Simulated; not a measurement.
# Mn3Cd2O8: the cost of one run

Program: an electronic-structure code. Level of theory: DFT, PAW plane waves, pbe+U. These are calculated values, not measurements.

## Step 1: The starting structure

The structure is monoclinic, space group C2/m (No. 12). Conventional cell: a = 10.806 Å, b = 5.808 Å, c = 4.932 Å, α = 90.00°, β = 109.51°, γ = 90.00°. Mn (site symmetry 2) is surrounded by 6 O at 1.85 to 1.90 Å. Around Mn (site symmetry 2/m) lie 6 O at 1.86 to 1.87 Å. Cd (site symmetry m) has 3 O at 2.17 to 2.20 Å as nearest neighbours. O (site symmetry m) is surrounded by 3 Mn at 1.87 to 1.90 Å. Around O (site symmetry 1) lie 2 Mn at 1.85 to 1.86 Å and 1 Cd at 2.20 Å. Around O (site symmetry m) lie 2 Mn at 1.86 Å and 1 Cd at 2.17 Å.

Structure file:

```cif
data_structure
_symmetry_space_group_name_H-M 'C2/m'
_symmetry_Int_Tables_number 12
_cell_length_a 10.8060
_cell_length_b 5.8080
_cell_length_c 4.9320
_cell_angle_alpha 90.000
_cell_angle_beta 109.510
_cell_angle_gamma 90.000
_cell_volume 291.77
loop_
_atom_site_label
_atom_site_type_symbol
_atom_site_symmetry_multiplicity
_atom_site_Wyckoff_symbol
_atom_site_fract_x
_atom_site_fract_y
_atom_site_fract_z
_atom_site_occupancy
Mn1 Mn 4 g 0.00000 0.26100 0.00000 1
Mn2 Mn 2 c 0.00000 0.00000 0.50000 1
Cd1 Cd 4 i 0.72020 0.00000 0.65700 1
O1 O 4 i 0.58200 0.50000 0.89900 1
O2 O 8 j 0.59100 0.73300 0.39000 1
O3 O 4 i 0.60100 0.00000 0.93400 1
```

## Step 2: A run

File input.yaml:

```yaml
crystal:
  lattice:
    - [5.403, -2.904, 0.0]
    - [5.403, 2.904, 0.0]
    - [-1.64714683, 0.0, 4.64882042]
  atoms:
    - { symbol: Mn, position: [0.739, 0.261, 0.0], spin: 4.5 }
    - { symbol: Mn, position: [0.261, 0.739, 0.0], spin: 4.5 }
    - { symbol: Mn, position: [0.0, 0.0, 0.5], spin: 4.5 }
    - { symbol: Cd, position: [0.7202, 0.7202, 0.657] }
    - { symbol: Cd, position: [0.2798, 0.2798, 0.343] }
    - { symbol: O, position: [0.082, 0.082, 0.899] }
    - { symbol: O, position: [0.918, 0.918, 0.101] }
    - { symbol: O, position: [0.858, 0.324, 0.39] }
    - { symbol: O, position: [0.676, 0.142, 0.61] }
    - { symbol: O, position: [0.142, 0.676, 0.61] }
    - { symbol: O, position: [0.324, 0.858, 0.39] }
    - { symbol: O, position: [0.601, 0.601, 0.934] }
    - { symbol: O, position: [0.399, 0.399, 0.066] }
  symmetry: { tolerance: 0.0003 }
hamiltonian:
  xc: pbe
  pseudopotentials: { kind: paw, paw: { folder: soft_1 } }
  hubbard: { sites: [{ species: Mn, l: d, u_eff: 4.0 }] }
basis:
  ecutwfc: 420
magnetization:
  spin_polarized: true
scf:
  occupations: { method: fermi_dirac, width: 0.05 }
kpoints:
  mp_grid: { grid: [4, 4, 5], shift: [0, 0, 0] }
output:
  forces: true
  stress: true
  eigenvalues: true
```

Launch:

```bash
$ dft run input.yaml --threads 4 --pin off --max-ram 10240MiB --backend cpu --events-out ev --progress --plain --runs-dir out
```

Q: Estimate wall time and peak memory on 4 threads of AMD EPYC 9R45 (Zen 5), shared host.

About 6.4 s, with a peak of 1.1 GiB.
